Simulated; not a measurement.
# Ca2C: a trial structure relaxed, part 2 of 2

Where does Ca2C go from the start given, random cell with space group P222 (No. 16)?

DFT PBE, scalar-relativistic, plane waves, PAW. The steps go on from the part before.

## Step 3: Full relaxation

The input, input.yaml:

```yaml
crystal:
  lattice:
    - [6.497016871, 0.0, 0.0]
    - [0.0, 6.497016871, 0.0]
    - [0.0, 0.0, 4.5399479848]
  atoms:
    - { symbol: Ca, position: [0.2543800716, 0.2543800716, 0.269988052] }
    - { symbol: Ca, position: [0.7456199284, 0.2543800716, 0.730011948] }
    - { symbol: Ca, position: [0.7456199284, 0.7456199284, 0.269988052] }
    - { symbol: Ca, position: [0.2543800716, 0.7456199284, 0.730011948] }
    - { symbol: C, position: [0.0, 0.0, 0.1396733195] }
    - { symbol: C, position: [0.0, 0.0, 0.8603266805] }
basis:
  ecutwfc: 420
kpoints:
  mp_grid: { grid: [6, 6, 8] }
hamiltonian:
  xc: pbe
scf:
  occupations: { method: gaussian, width: 0.1 }
output:
  forces: true
  stress: true
  eigenvalues: true
relax:
  adjacent_minimum: "off"
  f_tol: 0.01
  max_steps: 80
  cell: { stress_tol: 0.05 }
```

Launch:

```sh
dft run input.yaml --threads 1 --pin off --max-ram 2560MiB --backend cpu --events-out ev --progress --plain --runs-dir out
```

What it wrote:

```text
Warning: RAYON_NUM_THREADS=1 ignored (pool sized by the plan → 1); use --threads N
Engine: dft, x86_64-unknown-linux-gnu
Pseudopotentials: kind: paw
Pseudopotential: Ca, paw, valence charge 10, recommended cutoff 420 eV (normal), Ca.paw
Pseudopotential: C, paw, valence charge 4, recommended cutoff 420 eV (normal), C.paw
Functional definition: PBE
  parameter kappa = 0.804
  parameter beta = 0.06672455060314922
  exchange = pbe_x(kappa = kappa, mu = beta*pi^2/3)
  correlation = pbe_c(beta = beta)
Crystal: 6 atoms, lattice volume = 191.637 Å³
Basis set: ecut = 420 eV, 3763 PW (Γ), exchange–correlation on 90×90×64 points (8 copies of the dense FFT grid, shifted against one another)
Bands: 30, of which v1, the nominal top of the filled ones, is band 24 counted from 1 (23 counted from 0)
Symmetry: 8 space group operations
Space group: P-42m (ITA 111), of the structure as read, at distance tolerance 5.8e-5 Å
k-points: 50 of 288 (time reversal used)
Non-local potential: Ca, projectors of the file, l = 0: 3, l = 1: 2, l = 2: 2
Non-local potential: C, projectors of the file, l = 0: 2, l = 1: 2, l = 2: 1
PAW form: soft (Blöchl's): semilocal exchange-correlation on the pseudo side does not see the compensation charge
PAW one-centre angular grid: Ca, 110 points (default); XC on 64 Gauss nodes
PAW one-centre angular grid: C, 110 points (default); XC on 64 Gauss nodes
Initial density: superposition of atomic densities (neutral atoms: chi_scale 0, normalization atom), corrected by the library's trained network
Initial wavefunctions: pseudopotential atomic-orbital guess
Functional: x = pbe(κ = 0.804, μ = 0.2195149727645171), c = pbe(β = 0.06672455060314922)
SCF iter   1: F=—  HF=-7768.002304 eV  |F-HF|=—  |Δ(HF+E_count)|=         —  Δρ=4.06e-3  dr2=1.03e-1  ethr=1.77e-3  ⟨swp⟩=9.4  Hψ=7686  notcnv=0
preconditioner: auto → Kerker (q_TF=auto, 2.166 Å⁻¹)  [metal: Δε(μ)=0.014 eV  Ē_g=3.981 eV  σ=0.100 eV  W_gap=0.08  n_scr=38 (ndim 8)  ℏωp=10.0 eV  f_vac=0.000  D(μ)=4.07/eV (n_scr^D=30)]
SCF iter   2: F=—  HF=-7767.995342 eV  |F-HF|=—  |Δ(HF+E_count)|=   6.96e-3  Δρ=2.64e-3  dr2=5.23e-2  ethr=2.14e-4  ⟨swp⟩=1.1  Hψ=1903  notcnv=0  defer=1
SCF iter   3: F=—  HF=-7767.984729 eV  |F-HF|=—  |Δ(HF+E_count)|=   1.06e-2  Δρ=6.71e-4  dr2=2.82e-3  ethr=1.09e-4  ⟨swp⟩=2.0  Hψ=1643  notcnv=0  defer=2
SCF iter   4: F=—  HF=-7767.984349 eV  |F-HF|=—  |Δ(HF+E_count)|=   3.80e-4  Δρ=2.37e-4  dr2=1.37e-4  ethr=5.87e-6  ⟨swp⟩=2.0  Hψ=1855  notcnv=0  defer=3
SCF iter   5: F=—  HF=-7767.984389 eV  |F-HF|=—  |Δ(HF+E_count)|=   3.94e-5  Δρ=6.12e-5  dr2=1.34e-5  ethr=2.86e-7  ⟨swp⟩=2.1  Hψ=1894  notcnv=0  defer=3
SCF iter   6: F=—  HF=-7767.984495 eV  |F-HF|=—  |Δ(HF+E_count)|=   1.06e-4  Δρ=1.96e-5  dr2=1.15e-6  ethr=2.80e-8  ⟨swp⟩=2.2  Hψ=2045  notcnv=0  defer=19
SCF iter   7: F=—  HF=-7767.984495 eV  |F-HF|=—  |Δ(HF+E_count)|=   7.03e-8  Δρ=6.09e-6  dr2=1.02e-7  ethr=2.40e-9  ⟨swp⟩=2.2  Hψ=2498  notcnv=0  defer=19
SCF iter   8: F=-7767.984495 eV  HF=-7767.984495 eV  |F-HF|=2.75e-9  |Δ(HF+E_count)|=  2.88e-10  Δρ=1.71e-6  dr2=8.34e-9  ethr=2.08e-10  ⟨swp⟩=9.6  Hψ=6539  notcnv=0
SCF 1 converged in 8 iterations: F = -7767.984495 eV  dr2 = 8.34e-9
relax step   1: F+E_penalty+E_count = -7767.98449492 eV  Δ(F+E_penalty+E_count) = +0.000e0 eV  max|allowed force component| = 4.284e-2 eV/Å  Δτ_max = 0.0000 Å  P = +0.077 GPa  Ω = 191.637 Å³  (8 SCF iters, dr2 threshold 1.00e-7 eV, accepted)
Crystal: 6 atoms, lattice volume = 191.290 Å³
Basis set: ecut = 420 eV, 3715 PW (Γ), exchange–correlation on 90×90×64 points (8 copies of the dense FFT grid, shifted against one another)
Initial density: handed on by an earlier stage of this run
Initial wavefunctions: those handed on with the density
iter 1 solved again at ethr=1.37e-5 eV; its pass at ethr=3.10e-3 eV (dr2=6.59e-3 eV) is discarded
SCF iter   1: F=—  HF=-7767.985647 eV  |F-HF|=—  |Δ(HF+E_count)|=         —  Δρ=1.17e-3  dr2=6.89e-3  ethr=1.37e-5  ⟨swp⟩=2.0  Hψ=8815  notcnv=0
preconditioner: auto → Kerker (q_TF=auto, 2.167 Å⁻¹)  [metal: Δε(μ)=0.023 eV  Ē_g=4.019 eV  σ=0.100 eV  W_gap=0.13  n_scr=30 (ndim 8)  ℏωp=10.0 eV  f_vac=0.000  D(μ)=4.07/eV (n_scr^D=30)]
SCF iter   2: F=—  HF=-7767.984760 eV  |F-HF|=—  |Δ(HF+E_count)|=   8.87e-4  Δρ=6.80e-4  dr2=2.85e-3  ethr=1.37e-5  ⟨swp⟩=1.1  Hψ=1503  notcnv=0
SCF iter   3: F=—  HF=-7767.984093 eV  |F-HF|=—  |Δ(HF+E_count)|=   6.67e-4  Δρ=1.44e-4  dr2=1.35e-4  ethr=5.94e-6  ⟨swp⟩=2.0  Hψ=1713  notcnv=0
SCF iter   4: F=—  HF=-7767.984050 eV  |F-HF|=—  |Δ(HF+E_count)|=   4.23e-5  Δρ=6.40e-5  dr2=1.52e-5  ethr=2.82e-7  ⟨swp⟩=3.0  Hψ=2600  notcnv=0
SCF iter   5: F=—  HF=-7767.984140 eV  |F-HF|=—  |Δ(HF+E_count)|=   8.98e-5  Δρ=2.22e-5  dr2=1.55e-6  ethr=3.17e-8  ⟨swp⟩=2.6  Hψ=2446  notcnv=0
SCF iter   6: F=—  HF=-7767.984140 eV  |F-HF|=—  |Δ(HF+E_count)|=   1.02e-7  Δρ=6.42e-6  dr2=1.68e-7  ethr=3.24e-9  ⟨swp⟩=2.0  Hψ=2498  notcnv=0
SCF iter   7: F=-7767.984140 eV  HF=-7767.984140 eV  |F-HF|=1.30e-8  |Δ(HF+E_count)|=   2.27e-8  Δρ=2.82e-6  dr2=2.06e-8  ethr=2.39e-10  ⟨swp⟩=6.4  Hψ=5845  notcnv=0
SCF 2 converged in 7 iterations: F = -7767.984140 eV  dr2 = 2.06e-8
relax step   2: F+E_penalty+E_count = -7767.98414012 eV  Δ(F+E_penalty+E_count) = +3.548e-4 eV  max|allowed force component| = 4.906e-2 eV/Å  Δτ_max = 0.0250 Å  P = +0.035 GPa  Ω = 191.290 Å³  energy of the carried Pulay correction = +1.248e-4 eV  (7 SCF iters, dr2 threshold 1.15e-7 eV, rejected (line search))
Crystal: 6 atoms, lattice volume = 191.914 Å³
Basis set: ecut = 420 eV, 3771 PW (Γ), exchange–correlation on 90×90×64 points (8 copies of the dense FFT grid, shifted against one another)
iter 1 solved again at ethr=8.04e-6 eV; its pass at ethr=3.10e-3 eV (dr2=3.86e-3 eV) is discarded
SCF iter   1: F=—  HF=-7767.986437 eV  |F-HF|=—  |Δ(HF+E_count)|=         —  Δρ=8.79e-4  dr2=4.15e-3  ethr=8.04e-6  ⟨swp⟩=2.2  Hψ=8480  notcnv=0
preconditioner: auto → Kerker (q_TF=auto, 2.166 Å⁻¹)  [metal: Δε(μ)=0.012 eV  Ē_g=4.041 eV  σ=0.100 eV  W_gap=0.07  n_scr=38 (ndim 8)  ℏωp=10.0 eV  f_vac=0.000  D(μ)=3.95/eV (n_scr^D=18)]
SCF iter   2: F=—  HF=-7767.985892 eV  |F-HF|=—  |Δ(HF+E_count)|=   5.45e-4  Δρ=5.10e-4  dr2=1.67e-3  ethr=8.04e-6  ⟨swp⟩=1.2  Hψ=1508  notcnv=0
SCF iter   3: F=—  HF=-7767.985486 eV  |F-HF|=—  |Δ(HF+E_count)|=   4.06e-4  Δρ=1.38e-4  dr2=1.03e-4  ethr=3.49e-6  ⟨swp⟩=2.0  Hψ=1777  notcnv=0
SCF iter   4: F=—  HF=-7767.985454 eV  |F-HF|=—  |Δ(HF+E_count)|=   3.28e-5  Δρ=5.40e-5  dr2=1.16e-5  ethr=2.15e-7  ⟨swp⟩=2.1  Hψ=2502  notcnv=0
SCF iter   5: F=—  HF=-7767.985551 eV  |F-HF|=—  |Δ(HF+E_count)|=   9.76e-5  Δρ=2.25e-5  dr2=1.51e-6  ethr=2.42e-8  ⟨swp⟩=2.0  Hψ=2496  notcnv=0
SCF iter   6: F=—  HF=-7767.985549 eV  |F-HF|=—  |Δ(HF+E_count)|=   1.93e-6  Δρ=6.72e-6  dr2=1.54e-7  ethr=3.15e-9  ⟨swp⟩=2.0  Hψ=2503  notcnv=0
SCF iter   7: F=—  HF=-7767.985549 eV  |F-HF|=—  |Δ(HF+E_count)|=   1.37e-8  Δρ=2.82e-6  dr2=3.59e-8  ethr=3.22e-10  ⟨swp⟩=2.0  Hψ=2447  notcnv=0
SCF iter   8: F=—  HF=-7767.985549 eV  |F-HF|=—  |Δ(HF+E_count)|=   6.89e-9  Δρ=1.02e-6  dr2=2.53e-9  ethr=7.48e-11  ⟨swp⟩=2.9  Hψ=2502  notcnv=0
SCF iter   9: F=-7767.985549 eV  HF=-7767.985549 eV  |F-HF|=1.82e-12  |Δ(HF+E_count)|=  5.99e-10  Δρ=1.00e-7  dr2=3.37e-11  ethr=1.00e-12  ⟨swp⟩=4.5  Hψ=7175  notcnv=0
SCF 3 converged in 9 iterations: F = -7767.985549 eV  dr2 = 3.37e-11
relax step   3: F+E_penalty+E_count = -7767.98554930 eV  Δ(F+E_penalty+E_count) = -1.054e-3 eV  max|allowed force component| = 2.472e-2 eV/Å  Δτ_max = 0.0060 Å  P = +0.026 GPa  Ω = 191.914 Å³  energy of the carried Pulay correction = -9.934e-5 eV  (9 SCF iters, accepted)
Crystal: 6 atoms, lattice volume = 192.380 Å³
Basis set: ecut = 420 eV, 3787 PW (Γ), exchange–correlation on 90×90×64 points (8 copies of the dense FFT grid, shifted against one another)
iter 1 solved again at ethr=2.98e-7 eV; its pass at ethr=3.10e-3 eV (dr2=1.43e-4 eV) is discarded
SCF iter   1: F=—  HF=-7767.985679 eV  |F-HF|=—  |Δ(HF+E_count)|=         —  Δρ=2.64e-4  dr2=1.20e-4  ethr=2.98e-7  ⟨swp⟩=3.1  Hψ=9470  notcnv=0
preconditioner: auto → Kerker (q_TF=auto, 2.165 Å⁻¹)  [metal: Δε(μ)=0.013 eV  Ē_g=4.037 eV  σ=0.100 eV  W_gap=0.07  n_scr=30 (ndim 8)  ℏωp=10.0 eV  f_vac=0.000  D(μ)=3.99/eV (n_scr^D=22)]
SCF iter   2: F=—  HF=-7767.985668 eV  |F-HF|=—  |Δ(HF+E_count)|=   1.06e-5  Δρ=1.48e-4  dr2=4.84e-5  ethr=2.49e-7  ⟨swp⟩=1.0  Hψ=1500  notcnv=0
SCF iter   3: F=—  HF=-7767.985764 eV  |F-HF|=—  |Δ(HF+E_count)|=   9.55e-5  Δρ=1.91e-5  dr2=2.15e-6  ethr=1.01e-7  ⟨swp⟩=2.0  Hψ=1707  notcnv=0
SCF iter   4: F=—  HF=-7767.985766 eV  |F-HF|=—  |Δ(HF+E_count)|=   2.31e-6  Δρ=8.51e-6  dr2=2.13e-7  ethr=4.48e-9  ⟨swp⟩=2.1  Hψ=1778  notcnv=0
SCF iter   5: F=-7767.985766 eV  HF=-7767.985766 eV  |F-HF|=4.13e-10  |Δ(HF+E_count)|=   1.93e-8  Δρ=2.15e-6  dr2=1.44e-8  ethr=7.95e-11  ⟨swp⟩=6.3  Hψ=6218  notcnv=0
SCF 4 converged in 5 iterations: F = -7767.985766 eV  dr2 = 1.44e-8
relax step   4: F+E_penalty+E_count = -7767.98576590 eV  Δ(F+E_penalty+E_count) = -2.166e-4 eV  max|allowed force component| = 4.288e-3 eV/Å  Δτ_max = 0.0039 Å  P = -0.023 GPa  Ω = 192.380 Å³  energy of the carried Pulay correction = -2.664e-4 eV  (5 SCF iters, dr2 threshold 3.82e-8 eV, accepted)
Initial wavefunctions: pseudopotential atomic-orbital guess (no wavefunctions were taken with the density)
iter 1 solved again at ethr=4.00e-7 eV; its pass at ethr=3.10e-3 eV (dr2=1.92e-4 eV) is discarded
SCF iter   1: F=—  HF=-7767.985945 eV  |F-HF|=—  |Δ(HF+E_count)|=         —  Δρ=1.49e-5  dr2=5.47e-8  ethr=4.00e-7  ⟨swp⟩=4.0  Hψ=11748  notcnv=0
eigensolver tolerance schedule: the retry pair's looser diagonalisation over-reported the residual by 3510.81 of it (diagonalisation noise at 0.83 of the residual, at the tolerance the schedule requests for it); recorded, not acted on — ethr = c·dr2/N_el stays at c = 1.0e-1
preconditioner: auto → Kerker (q_TF=auto, 2.165 Å⁻¹)  [metal: Δε(μ)=0.006 eV  Ē_g=4.033 eV  σ=0.100 eV  W_gap=0.03  n_scr=30 (ndim 8)  ℏωp=10.0 eV  f_vac=0.000  D(μ)=3.99/eV (n_scr^D=18)]
SCF iter   2: F=—  HF=-7767.986046 eV  |F-HF|=—  |Δ(HF+E_count)|=   1.01e-4  Δρ=8.09e-6  dr2=1.93e-8  ethr=1.14e-10  ⟨swp⟩=3.5  Hψ=3150  notcnv=0
SCF iter   3: F=—  HF=-7767.986046 eV  |F-HF|=—  |Δ(HF+E_count)|=   1.38e-7  Δρ=1.01e-6  dr2=2.23e-9  ethr=4.01e-11  ⟨swp⟩=2.0  Hψ=1840  notcnv=0
SCF iter   4: F=—  HF=-7767.986046 eV  |F-HF|=—  |Δ(HF+E_count)|=  4.36e-10  Δρ=5.51e-7  dr2=6.25e-10  ethr=4.66e-12  ⟨swp⟩=2.0  Hψ=1704  notcnv=0
SCF iter   5: F=-7767.986046 eV  HF=-7767.986046 eV  |F-HF|=7.28e-12  |Δ(HF+E_count)|=  2.76e-10  Δρ=1.41e-7  dr2=3.51e-11  ethr=1.00e-12  ⟨swp⟩=5.6  Hψ=6738  notcnv=0
SCF 5 converged in 5 iterations: F = -7767.986046 eV  dr2 = 3.51e-11
relax step   5: F+E_penalty+E_count = -7767.98604571 eV  Δ(F+E_penalty+E_count) = -2.798e-4 eV  max|allowed force component| = 4.289e-3 eV/Å  Δτ_max = 0.0000 Å  P = -0.021 GPa  Ω = 192.380 Å³  stress off target by 4.49e-2 GPa  SCF on the basis re-selected at this cell (its energy is not comparable with the rows above)  (5 SCF iters)
basis re-selected at this cell: Δ(F+E_penalty+E_count) = -2.798e-4 eV, ΔP = +0.002 GPa vs the last step (what re-selecting the basis moved, of the pressure what is left beyond the Pulay correction that the steps carried, after the strain that the cell walked since its last selection, with what the two solves' SCF thresholds leave and, on support functions, any second-order correction that the steps lacked; it is no measure of the basis error at this ecutwfc). This SCF's stress stands 4.49e-2 GPa from its target on what of the cell is left free (relax.cell.stress_tol is 5.00e-2 GPa) and its largest allowed force component is 4.29e-3 eV/Å (relax.f_tol is 1.00e-2 eV/Å): within both
SCF converged after 5 iterations
Free energy (F): -7767.986046 eV
Harris-Foulkes:  -7767.986046 eV  (|F-HF|=7.28e-12)
Internal energy: -7767.966116 eV  (E = F + TS)
E sigma→0 (E₀):  -7767.976081 eV
Entropy (-TS):   -0.019930 eV (-3.322 meV/atom)
Fermi energy:    4.894121 eV
--- Per-component energies (eV) ---
  E_band       = -726.046619
  E_kinetic    = 1277.473073
  E_local      = -3884.550125  (includes V_loc(G=0)·N_el)
  E_nonlocal   = 310.633238
  E_hartree    = 1318.049697
  E_xc         = -639.098944
  E_vxc        = -795.576316  (∫ρ·V_xc dr)
  E_paw        = -3630.691125  (= ΣΔE_a)
  E_vpaw       = -270.126034  (= ΣTr[D̂ρ^β])
  E_aug_tail   = -0.000012  (compensation charges beyond the density's cutoff)
  E_ewald      = -2519.781918
  E_smearing   = -0.019930  (= −TS)
  E_closure    = 0.000000  (closes the sum)
  Σ components = -7767.986046   (vs F -7767.986046, Δ=0.00e0)
--- Forces (eV/Å), atoms counted from 1 ---
  atom   1  Ca    -0.00428864    -0.00428864     0.00091675
  atom   2  Ca     0.00428864    -0.00428864    -0.00091675
  atom   3  Ca     0.00428864     0.00428864     0.00091675
  atom   4  Ca    -0.00428864     0.00428864    -0.00091675
  atom   5  C      0.00000000    -0.00000000     0.00305545
  atom   6  C     -0.00000000    -0.00000000    -0.00305545
  max |Σ_I F_I| component: 2.73e-17 eV/Å
--- Stress (GPa, compression-positive) ---
       -0.044948      -0.000000       0.000000
       -0.000000      -0.044948       0.000000
        0.000000       0.000000       0.026213
  P = ⅓ Tr σ = -0.0212 GPa (-0.212 kbar)
--- Band table (eV; the first three rows and the last of 50) ---
  k-point 0: bands = ["-37.1369", "-37.1279", "-37.1279", "-37.1209", "-18.1944", "-18.1899", "-18.1651", "-18.1552", "-18.1552", "-18.1503", "-18.1503", "-18.1246", "-18.0966", "-18.0600", "-18.0600", "-18.0401", "-9.8613", "-0.5435", "0.3281", "0.3281", "0.4760", "2.3793", "4.7481", "4.7481", "4.8253", "5.0506", "5.7071", "6.3616", "6.7465", "7.1274"]
  k-point 1: bands = ["-37.1362", "-37.1278", "-37.1278", "-37.1214", "-18.1934", "-18.1866", "-18.1605", "-18.1575", "-18.1575", "-18.1478", "-18.1478", "-18.1291", "-18.0997", "-18.0618", "-18.0618", "-18.0448", "-9.8550", "-0.8359", "0.3568", "0.3568", "0.8383", "2.4973", "4.7873", "4.7873", "4.8511", "5.1092", "5.6196", "6.2476", "6.7004", "7.0081"]
  k-point 2: bands = ["-37.1345", "-37.1276", "-37.1276", "-37.1227", "-18.1901", "-18.1773", "-18.1624", "-18.1624", "-18.1473", "-18.1420", "-18.1420", "-18.1409", "-18.1082", "-18.0666", "-18.0666", "-18.0582", "-9.8398", "-1.2605", "0.4271", "0.4271", "1.4671", "2.8146", "4.8804", "4.8804", "4.9343", "5.2025", "5.2963", "5.9652", "6.6188", "6.8108"]
  k-point 49: bands = ["-37.1287", "-37.1279", "-37.1279", "-37.1272", "-18.2051", "-18.2041", "-18.2041", "-18.1956", "-18.1326", "-18.1276", "-18.1095", "-18.1095", "-18.0878", "-18.0749", "-18.0749", "-18.0589", "-9.8192", "-1.6198", "0.4779", "0.4779", "2.4984", "4.1510", "4.1510", "4.4452", "4.4741", "5.0521", "5.0521", "6.1206", "6.1206", "6.2529"]
--- Relaxed structure (4 steps of the walk, 3 accepted, 1 SCFs on fresh bases) ---
  F+E_penalty+E_count = -7767.98604571 eV   max|allowed force component| = 4.289e-3 eV/Å   (the final SCF, on the basis selected at the relaxed cell)
  cell:  # Å, volume = 192.3799 Å³
    - [6.487014340392377, -5.425855207132665e-35, 0.0]
    - [-5.425855207132665e-35, 6.487014340392377, 3.2555131242795992e-34]
    - [0.0, 2.274868688433658e-34, 4.571617668187633]
  atoms:
    - { symbol: Ca, position: [0.25535742440358866, 0.25535742440358866, 0.26908373649226935] }
    - { symbol: Ca, position: [0.7446425755964114, 0.25535742440358866, 0.7309162635077308] }
    - { symbol: Ca, position: [0.7446425755964114, 0.7446425755964114, 0.26908373649226935] }
    - { symbol: Ca, position: [0.25535742440358866, 0.7446425755964114, 0.7309162635077308] }
    - { symbol: C, position: [-2.2250256161407152e-20, 9.263530010325739e-36, 0.1386389959604496] }
    - { symbol: C, position: [-2.2250256161407152e-20, -9.263530010325736e-36, 0.8613610040395505] }
```

It took 67 s on 1 thread of Intel Xeon 6975P-C (Granite Rapids), shared host; peak memory 0.54 GiB.

Step by step:

```
step  energy from step 1 (eV/cell)  largest force component (eV/Å)  pressure (GPa)  volume (Å³)
   1                        0.0000                          0.0428            0.08       191.64
   2                        0.0004                          0.0491            0.04       191.29
   3                       -0.0011                          0.0247            0.03       191.91
   4                       -0.0013                          0.0043           -0.02       192.38
   5                       -0.0016                          0.0043           -0.02       192.38
```

Step 1 is the start. Step 5 repeats the geometry before it on a plane-wave basis chosen anew for that cell, so its energy need not be comparable with the rows above. Step 2 was tried and not accepted.

|  | before | after | change |
| --- | --- | --- | --- |
| a (Å) | 6.497 | 6.487 | -0.2 % |
| b (Å) | 6.497 | 6.487 | -0.2 % |
| c (Å) | 4.540 | 4.572 | +0.7 % |
| volume (Å³/atom) | 31.94 | 32.06 | +0.4 % |
| shortest distance (Å) | 1.268 | 1.268 | 0.0 % |
| space group (0.01 Å) | P-42m | P-42m | same |

The run keeps the 8 symmetry operations of the start, so it could not have lowered the symmetry.

## Step 4: Changing settings: ecutwfc 51.4 Ry

The input, input.yaml:

```yaml
crystal:
  lattice:
    - [6.4870143404, 0.0, 0.0]
    - [0.0, 6.4870143404, 0.0]
    - [0.0, 0.0, 4.5716176682]
  atoms:
    - { symbol: Ca, position: [0.2553574244, 0.2553574244, 0.2690837365] }
    - { symbol: Ca, position: [0.7446425756, 0.2553574244, 0.7309162635] }
    - { symbol: Ca, position: [0.7446425756, 0.7446425756, 0.2690837365] }
    - { symbol: Ca, position: [0.2553574244, 0.7446425756, 0.7309162635] }
    - { symbol: C, position: [0.0, 0.0, 0.138638996] }
    - { symbol: C, position: [0.0, 0.0, 0.861361004] }
basis:
  ecutwfc: "51.4 Ry"
kpoints:
  mp_grid: { grid: [6, 6, 8] }
hamiltonian:
  xc: pbe
scf:
  occupations: { method: gaussian, width: 0.1 }
output:
  forces: true
  eigenvalues: true
  stress: true
```

Launch:

```sh
dft run input.yaml --threads 1 --pin off --max-ram 2560MiB --backend cpu --events-out ev --progress --plain --runs-dir out
```

What it wrote, shortened:

```text
Warning: RAYON_NUM_THREADS=1 ignored (pool sized by the plan → 1); use --threads N
[...]
[... 4 set-up lines as earlier in the session ...]
[...]
Crystal: 6 atoms, lattice volume = 192.380 Å³
Basis set: ecut = 699.3326265218916 eV, 8019 PW (Γ), exchange–correlation on 120×120×80 points (8 copies of the dense FFT grid, shifted against one another)
Bands: 30, of which v1, the nominal top of the filled ones, is band 24 counted from 1 (23 counted from 0)
[... 2 set-up lines as earlier in the session ...]
k-points: 50 of 288 (time reversal used)
[...]
SCF iter   1: F=—  HF=-7768.011774 eV  |F-HF|=—  |Δ(HF+E_count)|=         —  Δρ=4.05e-3  dr2=1.01e-1  ethr=1.77e-3  ⟨swp⟩=9.4  Hψ=7749  notcnv=0
[...]
SCF iter   8: F=-7767.993898 eV  HF=-7767.993898 eV  |F-HF|=3.29e-9  |Δ(HF+E_count)|=   3.55e-9  Δρ=1.83e-6  dr2=9.76e-9  ethr=2.08e-10  ⟨swp⟩=9.9  Hψ=6494  notcnv=0
[...]
SCF converged after 8 iterations
Free energy (F): -7767.993898 eV
[...]
E sigma→0 (E₀):  -7767.983933 eV
Entropy (-TS):   -0.019930 eV (-3.322 meV/atom)
Fermi energy:    4.894153 eV
[...]
--- Forces (eV/Å), atoms counted from 1 ---
  atom   1  Ca    -0.00430616    -0.00430616     0.00083024
  atom   2  Ca     0.00430616    -0.00430616    -0.00083024
  atom   3  Ca     0.00430616     0.00430616     0.00083024
  atom   4  Ca    -0.00430616     0.00430616    -0.00083024
  atom   5  C      0.00000000     0.00000000    -0.00439376
  atom   6  C      0.00000000     0.00000000     0.00439376
[...]
--- Stress (GPa, compression-positive) ---
       -0.044352       0.000000       0.000000
        0.000000      -0.044352       0.000000
        0.000000       0.000000       0.018787
  P = ⅓ Tr σ = -0.0233 GPa (-0.233 kbar)
--- Band table (eV; the first three rows and the last of 50) ---
[...]
```

Run time: 22 s. Hardware: 1 thread of Intel Xeon 6975P-C (Granite Rapids), shared host; peak memory 0.77 GiB.

```tsv
run	ending	energy change	pressure (GPa)	gap (eV)	force (eV/Å)	cycles	time
step 3	converged	0	0.0	0.00	0.01	-	67 s
variant	converged	-1.3 meV/atom	0.0	0.00	0.01	8	22 s
```

Changing the cutoff moves the energy by -1.3 meV/atom. More plane waves (699.333 against 420 eV) lower the energy, so the reference carries about that much basis error.

## Step 5: Results

This closing draws on all 2 parts. Changes of volume or cell count from the first structure of part 1.

Formation energies count from the elements, computed with the same settings in runs not shown here.

```
                          quantity                                                                      value
                              cell  a = 6.487 Å, b = 6.487 Å, c = 4.572 Å, α = 90.00°, β = 90.00°, γ = 90.00°
                       space group                                                            P-42m (No. 111)
                            volume                                                              32.06 Å³/atom
                   gap on the mesh                                                               none (metal)
formation energy from the elements                                                             +0.226 eV/atom
```

**Reading.** The structure ended in another space group than at the start: P222 to P-42m. The formation energy of +0.23 eV/atom is positive, so the elements lie lower than this structure; another structure of the compound can lie lower.
